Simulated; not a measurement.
# RbAuBr3: the cost of one run

Computed with an electronic-structure code (DFT PBE, scalar-relativistic, plane waves, PAW, unless a step's input says otherwise).

### 1 Starting point

Symmetry: C2/m, No. 12, monoclinic system. The conventional cell has a = 12.689 Å, b = 7.243 Å, c = 8.520 Å, α = 90.00°, β = 119.95°, γ = 90.00°. Rb (site symmetry m) is surrounded by 7 Br at 3.35 to 3.78 Å. Around Au (site symmetry 2/m) lie 4 Br at 2.44 Å. Around Au (site symmetry 2/m) lie 2 Br at 2.29 Å. Br (site symmetry m) has 1 Au at 2.29 Å as nearest neighbours. Around Br (site symmetry 1) lie 2 Au at 2.44 to 3.25 Å and 1 Rb at 3.35 Å.

Coordinates:

```xyz
10
Lattice="0.0000 -7.2430 0.0000 -6.3447 -3.6215 0.0000 -2.0913 -3.6215 -7.3823" Properties=species:S:1:pos:R:3 pbc="T T T"
Rb   -6.1401  -10.8645   -5.5043
Rb   -2.2958   -3.6215   -1.8781
Au    0.0000    0.0000    0.0000
Au   -4.2180   -7.2430   -3.6912
Br   -6.3045   -7.2430   -4.6442
Br   -2.1315   -7.2430   -2.7381
Br   -5.0998   -9.1515   -1.2092
Br   -3.3362   -9.1515   -6.1731
Br   -3.3362   -5.3345   -6.1731
Br   -5.0998   -5.3345   -1.2092
```

The structure comes from the Crystallography Open Database.

### 2 Self-consistent density

File input.yaml:

```yaml
crystal:
  lattice:
    - [0.0, -7.243, 0.0]
    - [-6.3447095639, -3.6215, 0.0]
    - [-2.0912580578, -3.6215, -7.3823133424]
  atoms:
    - { symbol: Rb, position: [0.7662, 0.722, 0.7456] }
    - { symbol: Rb, position: [0.2338, 0.278, 0.2544] }
    - { symbol: Au, position: [0.0, 0.0, 0.0] }
    - { symbol: Au, position: [0.5, 0.5, 0.5] }
    - { symbol: Br, position: [0.2923, 0.7863, 0.6291] }
    - { symbol: Br, position: [0.7077, 0.2137, 0.3709] }
    - { symbol: Br, position: [0.8067, 0.7498, 0.1638] }
    - { symbol: Br, position: [0.7203, 0.2502, 0.8362] }
    - { symbol: Br, position: [0.1933, 0.2502, 0.8362] }
    - { symbol: Br, position: [0.2797, 0.7498, 0.1638] }
basis:
  ecutwfc: 420
  fft_grid_basis: typed
kpoints:
  mp_grid: { grid: [4, 4, 4] }
hamiltonian:
  xc: pbe
  pseudopotentials: { kind: paw }
scf:
  occupations: { method: gaussian, width: 0.05 }
output:
  forces: true
  stress: true
  eigenvalues: true
  bader: true
  write_density: true
  volumetric_format: npy
  elf: true
```

Run with:

```
> dft run input.yaml --threads 2 --pin off --max-ram 4096MiB --backend cpu --events-out ev --progress --plain --runs-dir out
```

Q: Estimate wall time and peak memory on 2 threads of Arm Neoverse N1, shared host.

About 97 s, with a peak of 0.78 GiB.
